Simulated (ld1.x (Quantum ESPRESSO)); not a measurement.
# A PAW potential for Cd, from input to tests

Task: generate the file, and judge it by its errors in other configurations, its logarithmic derivatives, its ghosts and its cutoff.

Method: ld1.x (Quantum ESPRESSO) 7.5, LDA (PW92), scalar-relativistic.

### 1 Starting point

Typed settings, in words:

```json
{
  "element": "cadmium (Cd, Z = 48)",
  "type": "PAW",
  "frozen core": "[Ar] 3d10",
  "valence charge": "20",
  "reference configuration": "4s2 4p6 4d10 5s2 5p0",
  "partial waves": "4s (bound): rcut 1.15, rcutus 1.25 bohr; 5s (bound): rcut 1.15, rcutus 1.25 bohr; 4p (bound): rcut 1.30, rcutus 1.65 bohr; 5p (bound, empty): rcut 1.30, rcutus 1.65 bohr; 4d (bound): rcut 1.10, rcutus 1.30 bohr; 4d channel at 2.55 Ry: rcut 1.10, rcutus 1.30 bohr",
  "local potential": "all-electron potential smoothed inside 1.25 bohr (lloc = -2)",
  "core correction": "Bessel-smoothed model core inside 1.10 bohr",
  "augmentation charge": "BESSEL, radius 1.20 bohr"
}
```

### 2 The generation run

The input, Cd.in:

```
 &input
   title='Cd', zed=48., rel=1, dft='PW', iswitch=3,
   config='[Kr] 4d10 5s2 5p0',
   nld=3, rlderiv=1.80, eminld=-10.0, emaxld=5.0, deld=0.04
 /
 &inputp
   pseudotype=3, lpaw=.true., tm=.true., lloc=-2, rcloc=1.25,
   nlcc=.true., new_core_ps=.true., rcore=1.10,
   which_augfun='BESSEL', rmatch_augfun=1.20,
   file_pseudopw='Cd.UPF', file_wfcaegen='ae.wfc', file_wfcncgen='nc.wfc', file_beta='beta', file_chi='chi', file_wfcusgen='us.wfc'
 /
6
4S  1  0   2.00   0.00  1.15  1.25  0.0
5S  2  0   2.00   0.00  1.15  1.25  0.0
4P  2  1   6.00   0.00  1.30  1.65  0.0
5P  3  1   0.00   0.00  1.30  1.65  0.0
4D  3  2  10.00   0.00  1.10  1.30  0.0
4D  3  2   0.00   2.55  1.10  1.30  0.0
 &test
   configts(1)='4s2 4p6 4d10 5s2 5p0'
 /
```

Command:

```console
$ ld1.x < Cd.in > Cd.out
```

What the program wrote to Cd.out (without the banner and most projector matrices):

```text
     Program LD1 v.7.5
     --------------------------- All-electron run ----------------------------

     Cd
     scalar relativistic calculation

     atomic number is 48.00
     dft =PW   lsd =0 sic =0 latt =0  beta=0.20 tr2=1.0E-14
     Exchange-correlation= PW
                           (   1   4   0   0   0   0   0)
     mesh =1239 r(mesh) =  99.86297 a.u. xmin = -7.00 dx = 0.01250
     1 Ry =  13.60569312 eV, c = 137.03599908

     n l     nl                  e(Ry)          e(Ha)          e(eV)
     1 0     1S 1( 2.00)     -1947.2309      -973.6155    -26493.4263
     2 0     2S 1( 2.00)      -289.1565      -144.5783     -3934.1749
     2 1     2P 1( 6.00)      -259.6245      -129.8122     -3532.3707
     3 0     3S 1( 2.00)       -53.8558       -26.9279      -732.7459
     3 1     3P 1( 6.00)       -44.1678       -22.0839      -600.9339
     4 0     4S 1( 2.00)        -7.7794        -3.8897      -105.8447
     4 1     4P 1( 6.00)        -4.9236        -2.4618       -66.9889
     3 2     3D 1(10.00)       -28.9583       -14.4792      -393.9978
     4 2     4D 1(10.00)        -0.8745        -0.4373       -11.8986
     5 0     5S 1( 2.00)        -0.4377        -0.2188        -5.9551
     5 1     5P 1( 0.00)        -0.0974        -0.0487        -1.3257

     final scf error:  2.3E-15 reached in  26 iterations

     Etot =  -11179.222207 Ry,   -5589.611104 Ha, -152101.066704 eV

     Ekin =   11629.846639 Ry,    5814.923319 Ha,  158232.124436 eV
     Encl =  -27039.616943 Ry,  -13519.808471 Ha, -367892.730286 eV
     Eh   =    4528.955143 Ry,    2264.477571 Ha,   61619.573839 eV
     Exc  =    -298.407046 Ry,    -149.203523 Ha,   -4060.034694 eV

     normalization and overlap integrals

     s(1S/1S) =  1.000000  <r> =   0.0304  <r2> =    0.0013  r(max) =   0.0198
     s(2S/2S) =  1.000000  <r> =   0.1318  <r2> =    0.0205  r(max) =   0.1112
     s(2P/2P) =  1.000000  <r> =   0.1149  <r2> =    0.0161  r(max) =   0.0888
     s(3S/3S) =  1.000000  <r> =   0.3590  <r2> =    0.1474  r(max) =   0.3259
     s(3P/3P) =  1.000000  <r> =   0.3576  <r2> =    0.1484  r(max) =   0.3178
     s(4S/4S) =  1.000000  <r> =   0.8785  <r2> =    0.8751  r(max) =   0.7916
     s(4P/4P) =  1.000000  <r> =   0.9598  <r2> =    1.0568  r(max) =   0.8427
     s(3D/3D) =  1.000000  <r> =   0.3350  <r2> =    0.1335  r(max) =   0.2668
     s(4D/4D) =  1.000000  <r> =   1.2923  <r2> =    2.0439  r(max) =   0.9790
     s(5S/5S) =  1.000000  <r> =   2.8669  <r2> =    9.5132  r(max) =   2.3194
     s(5P/5P) =  1.000000  <r> =   4.3464  <r2> =   22.7000  r(max) =   3.2505

     ------------------------ End of All-electron run ------------------------

     --------------------- Generating PAW atomic setup --------------------

      Generating local potential from pseudized AE potential:
      Matching radius rcloc =   1.2500
      Enforcing V''(0)=0 (lloc=-2)

      Local pseudo, rcloc= 1.257 Estimated cut-off energy=    20.35 Ry

      Computing core charge for nlcc:

       r > 1.11 : true rho core
      Core charge pseudized with two Bessel functions
      Integrated core pseudo-charge :   0.62
      Wfc-us  4S rcutus= 1.257  Estimated cut-off energy=    33.72 Ry
      Wfc-us  5S rcutus= 1.257  Estimated cut-off energy=    64.69 Ry
      Wfc-us  4P rcutus= 1.655  Estimated cut-off energy=    31.61 Ry
      Wfc-us  5P rcutus= 1.655  Estimated cut-off energy=    58.99 Ry
      Wfc-us  4D rcutus= 1.289  Estimated cut-off energy=    68.83 Ry
      Wfc-us  4D rcutus= 1.289  Estimated cut-off energy=    86.37 Ry

     Required augmentation: BESSEL   radius:    1.200000
     Suggested rho cutoff for augmentation:  67.72 Ry

     Estimated PAW energy = -595.936483 Ryd

     The PAW screened D coefficients
     7.78206     2.28979     0.00000     0.00000     0.00000     0.00000
     2.28979     0.64233     0.00000     0.00000     0.00000     0.00000
     0.00000     0.00000    -2.07160     0.49381     0.00000     0.00000
     0.00000     0.00000     0.49381    -0.06412     0.00000     0.00000
     0.00000     0.00000     0.00000     0.00000    -1.38677    -1.08079
     0.00000     0.00000     0.00000     0.00000    -1.08079    -0.82574

     The PAW descreened D coefficients (US)
    -0.65846    -0.34973     0.00000     0.00000     0.00000     0.00000
    -0.34973    -0.21193     0.00000     0.00000     0.00000     0.00000
     0.00000     0.00000     2.56658    -1.32795     0.00000     0.00000
     0.00000     0.00000    -1.32795    -1.47974     0.00000     0.00000
     0.00000     0.00000     0.00000     0.00000    -0.77608    -0.50341
     0.00000     0.00000     0.00000     0.00000    -0.50341    -0.29914

     ------------------- End of pseudopotential generation -------------------

     [... the all-electron block is printed once more ...]


     Computing logarithmic derivative in   1.79511
     Computing logarithmic derivative in   1.79511
     Computing the partial wave expansion
     R is outside the sphere for l=    0 j= 0.00
     R is outside the sphere for l=    0 j= 0.00
     R is outside the sphere for l=    1 j= 0.00
     R is outside the sphere for l=    1 j= 0.00
     R is outside the sphere for l=    2 j= 0.00
     R is outside the sphere for l=    2 j= 0.00

     ---------------------- Testing the pseudopotential ----------------------

     Cd
     scalar relativistic calculation

     atomic number is 48.00   valence charge is 20.00
     dft = SLA  PW   NOGX NOGC   lsd =0 sic =0 latt =0  beta=0.20 tr2=1.0E-14
     mesh =1239 r(mesh) =  99.86297 xmin = -7.00 dx = 0.01250

     n l     nl             e AE (Ry)        e PS (Ry)    De AE-PS (Ry)
     1 0     4S   1( 2.00)       -7.77944       -7.77937       -0.00007
     2 1     4P   1( 6.00)       -4.92359       -4.92354       -0.00006
     3 2     4D   1(10.00)       -0.87453       -0.87450       -0.00003
     2 0     5S   1( 2.00)       -0.43769       -0.43767       -0.00002
     3 1     5P   1( 0.00)       -0.09743       -0.09743       -0.00000

     eps = 2.8E-15  iter =  6

     Etot =  -11179.222207 Ry,   -5589.611104 Ha, -152101.066704 eV
     Etotps =  -595.936527 Ry,    -297.968264 Ha,   -8108.129512 eV

     Ekin =     447.979557 Ry,     223.989778 Ha,    6095.072377 eV
     Encl =   -1036.749531 Ry,    -518.374765 Ha,  -14105.695960 eV
     Ehrt =     291.240667 Ry,     145.620333 Ha,    3962.531140 eV
     Ecxc =    -298.407221 Ry,    -149.203610 Ha,   -4060.037069 eV
     (Ecc =      -0.656424 Ry,      -0.328212 Ha,      -8.931103 eV)

     ---------------------- End of pseudopotential test ----------------------
```

Run time: 2.6 s. Hardware: 1 thread of Intel Xeon 6975P-C, shared host. (Generation and the later configuration tests together.)

All-electron and pseudo partial waves u(r) = r·R(r), from the program's wave files:

| r (bohr) | 5s AE | 5s PS |
| --- | --- | --- |
| 0.082 | -0.1246 | -0.1266 |
| 0.165 | 0.0374 | -0.2445 |
| 0.248 | 0.1846 | -0.3429 |
| 0.330 | 0.1425 | -0.4140 |
| 0.413 | 0.0006 | -0.4557 |
| 0.495 | -0.1444 | -0.4661 |
| 0.578 | -0.2471 | -0.4473 |
| 0.660 | -0.2920 | -0.4037 |
| 0.742 | -0.2860 | -0.3404 |
| 0.825 | -0.2405 | -0.2620 |
| 0.908 | -0.1687 | -0.1745 |
| 0.990 | -0.0834 | -0.0836 |
| 1.072 | 0.0076 | 0.0084 |
| 1.155 | 0.0995 | 0.0998 |
| 1.238 | 0.1871 | 0.1871 |
| 1.320 | 0.2670 | 0.2670 |
| 1.402 | 0.3389 | 0.3389 |
| 1.485 | 0.4032 | 0.4032 |
| 1.568 | 0.4588 | 0.4588 |
| 1.650 | 0.5055 | 0.5055 |
| 1.733 | 0.5450 | 0.5450 |
| 1.815 | 0.5769 | 0.5769 |
| 1.898 | 0.6027 | 0.6027 |
| 1.980 | 0.6222 | 0.6222 |
| 2.062 | 0.6366 | 0.6366 |
| 2.145 | 0.6464 | 0.6464 |

[end of part 1 of 2]
